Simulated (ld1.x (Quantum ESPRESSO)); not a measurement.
**Pm: generating and testing a TM potential**

Aim: build the potential from the settings below, then test how well it stands in for the atom: other configurations, scattering, ghost states and the plane-wave cutoff that it needs.

The numbers are computed with ld1.x (Quantum ESPRESSO) 7.5 (PBE, scalar-relativistic, spin-unpolarised reference atom).

## Step 1: Starting point

Typed settings, in words:

- element: promethium (Pm, Z = 61)
- type: norm-conserving Troullier–Martins (Kleinman–Bylander form)
- frozen core: [Kr] 4d10
- valence charge: 15
- reference configuration: 4f5 5s2 5p6 5d0 6s2 6p0
- partial waves: 5s (bound): rc 2.15 bohr; 5p (bound): rc 2.75 bohr; 4f (bound): rc 1.15 bohr; 5d (bound, empty): rc 3.15 bohr
- occupied shells without a wave: 6s
- local potential: the d channel
- core correction: a·sin(br)/r model core, default radius (core density twice the valence density)

The outer shells as boxes (Hund's rule for the drawing; the calculation is spin-unpolarised):

```
[Kr] core
4d [↑↓][↑↓][↑↓][↑↓][↑↓]
4f [↑ ][↑ ][↑ ][↑ ][↑ ][  ][  ]
5s [↑↓]
5p [↑↓][↑↓][↑↓]
5d [  ][  ][  ][  ][  ]
6s [↑↓]
6p [  ][  ][  ]
```

## Step 2: The generation run

Input file Pm.in:

```
 &input
   title='Pm', zed=61., rel=1, dft='PBE', iswitch=3,
   config='[Xe] 4f5 5d0 6s2 6p0',
   nld=4, rlderiv=3.40, eminld=-5.0, emaxld=5.0, deld=0.02
 /
 &inputp
   pseudotype=2, tm=.true., lloc=2,
   nlcc=.true.,
   file_pseudopw='Pm.UPF', file_wfcaegen='ae.wfc', file_wfcncgen='nc.wfc', file_beta='beta', file_chi='chi'
 /
4
5S  1  0   2.00   0.00  2.15  2.15  0.0
5P  2  1   6.00   0.00  2.75  2.75  0.0
4F  4  3   5.00   0.00  1.15  1.15  0.0
5D  3  2   0.00   0.00  3.15  3.15  0.0
 &test
   configts(1)='4f5 5s2 5p6 5d0 6s2 6p0'
 /
```

Run with:

```sh
$ ld1.x < Pm.in > Pm.out
```

Output in Pm.out (without the banner and most projector matrices):

```text
     Program LD1 v.7.5
     --------------------------- All-electron run ----------------------------

     Pm
     scalar relativistic calculation

     atomic number is 61.00
     dft =PBE   lsd =0 sic =0 latt =0  beta=0.20 tr2=1.0E-14
     Exchange-correlation= PBE
                           (   1   4   3   4   0   0   0)
     mesh =1259 r(mesh) = 100.89962 a.u. xmin = -7.00 dx = 0.01250
     1 Ry =  13.60569312 eV, c = 137.03599908

     n l     nl                  e(Ry)          e(Ha)          e(eV)
     1 0     1S 1( 2.00)     -3309.2406     -1654.6203    -45024.5119
     2 0     2S 1( 2.00)      -538.0379      -269.0189     -7320.3782
     2 1     2P 1( 6.00)      -480.4554      -240.2277     -6536.9290
     3 0     3S 1( 2.00)      -117.3281       -58.6640     -1596.3299
     3 1     3P 1( 6.00)       -99.2502       -49.6251     -1350.3677
     4 0     4S 1( 2.00)       -23.3280       -11.6640      -317.3940
     4 1     4P 1( 6.00)       -17.3969        -8.6985      -236.6970
     3 2     3D 1(10.00)       -74.4846       -37.2423     -1013.4152
     5 0     5S 1( 2.00)        -3.0775        -1.5388       -41.8717
     5 1     5P 1( 6.00)        -1.6663        -0.8331       -22.6710
     4 2     4D 1(10.00)        -9.0225        -4.5113      -122.7576
     4 3     4F 1( 5.00)        -0.1582        -0.0791        -2.1523
     5 2     5D 1( 0.00)        -0.1325        -0.0662        -1.8027
     6 0     6S 1( 2.00)        -0.2603        -0.1302        -3.5419
     6 1     6P 1( 0.00)        -0.0897        -0.0448        -1.2198

     final scf error:  5.3E-15 reached in  32 iterations

     Etot =  -20041.139296 Ry,  -10020.569648 Ha, -272673.591103 eV

     Ekin =   21377.325812 Ry,   10688.662906 Ha,  290853.334783 eV
     Encl =  -48731.525912 Ry,  -24365.762956 Ha, -663026.186974 eV
     Eh   =    7770.315099 Ry,    3885.157549 Ha,  105720.522701 eV
     Exc  =    -457.254295 Ry,    -228.627147 Ha,   -6221.261614 eV

     normalization and overlap integrals

     s(1S/1S) =  1.000000  <r> =   0.0232  <r2> =    0.0007  r(max) =   0.0148
     s(2S/2S) =  1.000000  <r> =   0.0990  <r2> =    0.0116  r(max) =   0.0843
     s(2P/2P) =  1.000000  <r> =   0.0871  <r2> =    0.0093  r(max) =   0.0673
     s(3S/3S) =  1.000000  <r> =   0.2605  <r2> =    0.0775  r(max) =   0.2379
     s(3P/3P) =  1.000000  <r> =   0.2588  <r2> =    0.0776  r(max) =   0.2350
     s(4S/4S) =  1.000000  <r> =   0.5929  <r2> =    0.3966  r(max) =   0.5497
     s(4P/4P) =  1.000000  <r> =   0.6278  <r2> =    0.4481  r(max) =   0.5779
     s(3D/3D) =  1.000000  <r> =   0.2362  <r2> =    0.0657  r(max) =   0.1924
     s(5S/5S) =  1.000000  <r> =   1.4405  <r2> =    2.3351  r(max) =   1.2861
     s(5P/5P) =  1.000000  <r> =   1.6938  <r2> =    3.2647  r(max) =   1.4574
     s(4D/4D) =  1.000000  <r> =   0.6882  <r2> =    0.5498  r(max) =   0.6000
     s(4F/4F) =  1.000000  <r> =   1.0687  <r2> =    1.6306  r(max) =   0.6387
     s(5D/5D) =  1.000000  <r> =   3.3295  <r2> =   13.9176  r(max) =   2.2015
     s(6S/6S) =  1.000000  <r> =   4.3769  <r2> =   21.7639  r(max) =   3.7215
     s(6P/6P) =  1.000000  <r> =   6.1009  <r2> =   42.8032  r(max) =   5.0235

     ------------------------ End of All-electron run ------------------------

     --------------------- Generating NC pseudopotential ---------------------

      Generating local pot.: lloc=2, matching radius rcloc =   3.1500

      Computing core charge for nlcc:

       r > 0.95 : true rho core
       r < 0.95 : rho core = a sin(br)/r    a=  25.73  b=   2.81

      Integrated core pseudo-charge :  13.29

      Wfc   5S  rcut= 2.147  Using Troullier-Martins method

      Wfc   5P  rcut= 2.757  Using Troullier-Martins method

      Wfc   4F  rcut= 1.149  Using Troullier-Martins method

     ------------------- End of pseudopotential generation -------------------

     [... the all-electron block is printed once more ...]


     Computing logarithmic derivative in   3.38853

       Warning: n=1, l=0 expected 0 nodes, found 1
       Setting wfc to zero for this iteration
       (This warning will only be printed once per wavefunction)

       Warning: n=4, l=3 expected 0 nodes, found 1
       Setting wfc to zero for this iteration
       (This warning will only be printed once per wavefunction)

     Computing logarithmic derivative in   3.38853
     Computing the partial wave expansion
     R is outside the sphere for l=    0 j= 0.00
     R is outside the sphere for l=    1 j= 0.00
       no projector for channel:   2
     R is outside the sphere for l=    3 j= 0.00

     ---------------------- Testing the pseudopotential ----------------------

     Pm
     scalar relativistic calculation

     atomic number is 61.00   valence charge is 15.00
     dft =PBE   lsd =0 sic =0 latt =0  beta=0.20 tr2=1.0E-14
     mesh =1259 r(mesh) = 100.89962 xmin = -7.00 dx = 0.01250

     n l     nl             e AE (Ry)        e PS (Ry)    De AE-PS (Ry)
     4 3     4F   1( 5.00)       -0.15819       -0.15814       -0.00005
     1 0     5S   1( 2.00)       -3.07751       -3.07751        0.00000
     2 1     5P   1( 6.00)       -1.66629       -1.66629        0.00000
     3 2     5D   1( 0.00)       -0.13249       -0.13249        0.00000
     2 0     6S   1( 2.00)       -0.26032       -0.23005       -0.03028  !
     3 1     6P   1( 0.00)       -0.08965       -0.09336        0.00371

     eps = 7.4E-15  iter = 14

     Etot =  -20041.139296 Ry,  -10020.569648 Ha, -272673.591103 eV
     Etotps =  -161.753479 Ry,     -80.876739 Ha,   -2200.768190 eV

     Ekin =     139.335855 Ry,      69.667927 Ha,    1895.760879 eV
     Encl =    -275.219397 Ry,    -137.609699 Ha,   -3744.550664 eV
     Ehrt =     122.684889 Ry,      61.342445 Ha,    1669.212951 eV
     Ecxc =     -47.138779 Ry,     -23.569390 Ha,    -641.355761 eV
     (Ecc =     -24.582972 Ry,     -12.291486 Ha,    -334.468367 eV)
     Epseu=    -101.416046 Ry,     -50.708023 Ha,   -1379.835595 eV

     ---------------------- End of pseudopotential test ----------------------
```

It took 2.8 s on 1 thread of Neoverse-V1, shared host. This counts the later configuration tests of the new file too.

Partial waves on a coarse radial grid (AE all-electron, PS pseudo):

| r (bohr) | 4f AE | 4f PS |
| --- | --- | --- |
| 0.158 | 0.1759 | 0.0352 |
| 0.315 | 0.6172 | 0.3601 |
| 0.473 | 0.9018 | 0.8786 |
| 0.630 | 0.9799 | 1.0829 |
| 0.788 | 0.9410 | 0.9928 |
| 0.945 | 0.8560 | 0.8623 |
| 1.102 | 0.7605 | 0.7605 |
| 1.260 | 0.6682 | 0.6682 |
| 1.418 | 0.5844 | 0.5844 |
| 1.575 | 0.5108 | 0.5108 |
| 1.732 | 0.4464 | 0.4464 |
| 1.890 | 0.3903 | 0.3903 |
| 2.047 | 0.3423 | 0.3423 |
| 2.205 | 0.3007 | 0.3007 |
| 2.362 | 0.2652 | 0.2652 |
| 2.520 | 0.2346 | 0.2346 |
| 2.678 | 0.2082 | 0.2082 |
| 2.835 | 0.1855 | 0.1855 |
| 2.992 | 0.1660 | 0.1660 |
| 3.150 | 0.1489 | 0.1489 |
| 3.308 | 0.1341 | 0.1341 |
| 3.465 | 0.1213 | 0.1213 |
| 3.622 | 0.1100 | 0.1100 |
| 3.780 | 0.0999 | 0.0999 |
| 3.938 | 0.0910 | 0.0910 |
| 4.095 | 0.0831 | 0.0831 |

(Part 1 of 2 ends here.)
